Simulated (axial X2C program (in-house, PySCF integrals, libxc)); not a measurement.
**DsH: properties at the nuclei**

Aim: properties at the nuclei of DsH, with spin–orbit coupling in the Hamiltonian from the start.

Program: an in-house X2C program for linear molecules on PySCF integrals. Level of theory: two-component X2C with atomic mean-field terms, Ds dyall-cv3z, H dyall-v3z. These are calculated values, not measurements.

## (1) Set-up

The input, task.json:

```json
{
 "zs": [
  110,
  1
 ],
 "q": 0,
 "bas": [
  "dyall-cv3z",
  "dyall-v3z"
 ],
 "r0": 1.6,
 "levels": [
  "PBE0",
  "HF",
  "TPSSh",
  "BHandHLYP",
  "B3LYP"
 ],
 "nst": 3
}
```

Keys: zs atomic numbers; q charge; bas basis sets; r0 starting distance in Å; levels methods (HF also brings MP2); nst determinants followed.

Launch:

```
$ python soeom_b.py task.json out
```

Nuclei are Gaussian, cores are contracted, and the Gaunt term is on.

## (2) Expectation values, lowest determinant

R = 1.554 Å. State: Ω = 5/2 (excess of +ω over −ω: ω = 5/2).

Output of the PBE0 run:

```text
two-component X2C + atomic mean field  PBE0
basis functions 238  fitting functions 1036  grid points 5064
iter        total energy     max residual
   1     -44967.614036362     1.33e+01
   2     -44970.945687390     7.22e-02
   3     -44970.842007901     1.24e-01
   4     -44971.013410518     1.14e-02
   5     -44971.014309702     2.51e-03
   6     -44971.014343087     1.50e-03
   7     -44971.014377225     7.62e-05
   8     -44971.014377470     2.86e-05
   9     -44971.014377518     1.22e-05
  10     -44971.014377526     4.27e-06
  11     -44971.014377528     1.50e-06
converged
one-electron -60504.28052311  Coulomb 16249.22726001  exact exchange -170.08191506  xc functional -524.95807861  nuclear repulsion 37.45784633  atomic mean-field constant -58.37896710
```

The highest occupied spinor is 95% Ds d, 4% H p.

```csv
level,Eeff magnitude (GV/cm),Ws magnitude Ds (kHz),A∥/gI Ds (MHz),qzz Ds (a.u.),A∥/gI H (MHz),qzz H (a.u.),μ (D)
PBE0,66.5,62.6,997,-5.49,2.02,0.21,-0.23
HF,1230,1180,-319,-15.78,-3.34,0.22,-0.26
TPSSh,55.3,51.9,945,-4.59,2.05,0.22,-0.24
BHandHLYP,115,109,956,-8.57,1.57,0.21,-0.29
B3LYP,53.5,50.2,1020,-4.91,2.06,0.21,-0.19
```

Eeff is the effective electric field on the electron dipole moment in this Ω state and Ws the scalar–pseudoscalar constant (defined with the proton number Z and per Ω); A∥ is the parallel hyperfine constant, which follows by multiplying with the nuclear g factor gI = μI/(I μN); qzz is the electric field gradient, eQq0 = 234.96 MHz × Q/barn × qzz; μ is positive if H is the positive end. The operators were transformed with the bare-nucleus X2C matrices.

## (3) Expectation values, a higher determinant

R = 1.554 Å. State: Ω = 3/2 (excess of +ω over −ω: ω = 3/2), 0.56 eV above the lowest in the PBE0 search for states (made at or near this distance, with looser thresholds).

Output of the PBE0 run:

```text
two-component X2C + atomic mean field  PBE0
basis functions 238  fitting functions 1036  grid points 5064
iter        total energy     max residual
   1     -44967.594019350     1.33e+01
   2     -44970.923569839     7.32e-02
   3     -44970.815429662     1.25e-01
   4     -44970.992389051     1.08e-02
   5     -44970.993263922     2.32e-03
   6     -44970.993286642     1.51e-03
   7     -44970.993318134     1.06e-04
   8     -44970.993318679     6.95e-05
   9     -44970.993318898     3.68e-05
  10     -44970.993318973     1.50e-05
  11     -44970.993318985     2.81e-06
  12     -44970.993318986     1.06e-06
converged
one-electron -60504.11156579  Coulomb 16249.07312973  exact exchange -170.08035467  xc functional -524.95340748  nuclear repulsion 37.45784633  atomic mean-field constant -58.37896710
```

The highest occupied spinor is 100% Ds d.

```csv
level,Eeff magnitude (GV/cm),Ws magnitude Ds (kHz),A∥/gI Ds (MHz),qzz Ds (a.u.),A∥/gI H (MHz),qzz H (a.u.),μ (D)
PBE0,80,128,1410,4.83,4.6,0.21,-0.12
HF,1470,2360,5540,-11.31,14,0.22,-0.04
TPSSh,68,109,1300,6.10,4.94,0.22,-0.13
BHandHLYP,144,231,1780,0.94,5,0.21,-0.18
B3LYP,62.3,100,1310,5.54,4.8,0.21,-0.08
```

## (4) Expectation values, a higher determinant

R = 1.554 Å. State: Ω = 9/2 (excess of +ω over −ω: ω = 1/2, ω = 3/2, ω = 5/2), 1.44 eV above the lowest in the PBE0 search for states (made at or near this distance, with looser thresholds).

Output of the PBE0 run:

```text
two-component X2C + atomic mean field  PBE0
basis functions 238  fitting functions 1036  grid points 5064
iter        total energy     max residual
   1     -44967.479543487     1.36e+01
   2     -44970.901755709     6.44e-02
   3     -44970.854230954     9.26e-02
   4     -44970.956635138     9.35e-03
   5     -44970.957528355     1.37e-03
   6     -44970.957534102     9.98e-04
   7     -44970.957546509     7.55e-05
   8     -44970.957546644     2.06e-05
   9     -44970.957546671     8.09e-06
  10     -44970.957546673     3.00e-06
  11     -44970.957546673     1.11e-06
converged
one-electron -60497.13804266  Coulomb 16242.08266463  exact exchange -170.07845156  xc functional -524.90259632  nuclear repulsion 37.45784633  atomic mean-field constant -58.37896710
```

The highest occupied spinor is 64% Ds p, 13% Ds d, 13% H s.

```csv
level,Eeff magnitude (GV/cm),Ws magnitude Ds (kHz),A∥/gI Ds (MHz),qzz Ds (a.u.),A∥/gI H (MHz),qzz H (a.u.),μ (D)
PBE0,687,368,3360,-28.51,7.57,0.22,0.33
HF,900,483,3630,-40.07,5.69,0.23,0.23
TPSSh,663,355,3230,-28.08,8.35,0.23,0.31
BHandHLYP,749,401,3520,-30.26,7.29,0.22,0.28
B3LYP,648,347,3360,-26.39,7.92,0.22,0.31
```

## (5) Results

```
                                        quantity                                                      value
                              lowest determinant                    Ω = 5/2 (excess of +ω over −ω: ω = 5/2)
                    Eeff magnitude (GV/cm), PBE0                                                       66.5
                     Ws magnitude Ds (kHz), PBE0                                                       62.6
                            A∥/gI Ds (MHz), PBE0                                                        997
                             qzz Ds (a.u.), PBE0                                                      -5.49
                              higher determinant                    Ω = 3/2 (excess of +ω over −ω: ω = 3/2)
Eeff magnitude (GV/cm), PBE0, higher determinant                                                         80
 Ws magnitude Ds (kHz), PBE0, higher determinant                                                        128
        A∥/gI Ds (MHz), PBE0, higher determinant                                                       1410
         qzz Ds (a.u.), PBE0, higher determinant                                                       4.83
                              higher determinant  Ω = 9/2 (excess of +ω over −ω: ω = 1/2, ω = 3/2, ω = 5/2)
Eeff magnitude (GV/cm), PBE0, higher determinant                                                        687
 Ws magnitude Ds (kHz), PBE0, higher determinant                                                        368
        A∥/gI Ds (MHz), PBE0, higher determinant                                                       3360
         qzz Ds (a.u.), PBE0, higher determinant                                                     -28.51
```

**Reading.** In the first state, the effective field runs from 53.5 to 1230 GV/cm over the mean-field levels, so the levels don't agree on it. The expectation values come from single determinants, which for open shells can mix terms of unlike spin or miss the lowest Ω, so a determinant need not be a state. Eeff is the effective electric field on the electron dipole moment in this Ω state and Ws the scalar–pseudoscalar constant (defined with the proton number Z and per Ω); A∥ is the parallel hyperfine constant, which follows by multiplying with the nuclear g factor gI = μI/(I μN); qzz is the electric field gradient, eQq0 = 234.96 MHz × Q/barn × qzz; μ is positive if H is the positive end. The operators were transformed with the bare-nucleus X2C matrices.

Timing: 3 timed runs behind this (inputs of 2 atoms) took 7.2 to 8.2 s of wall time each, on one thread of Intel Xeon at 2.3 GHz. The hosts were shared, so the times are rough.
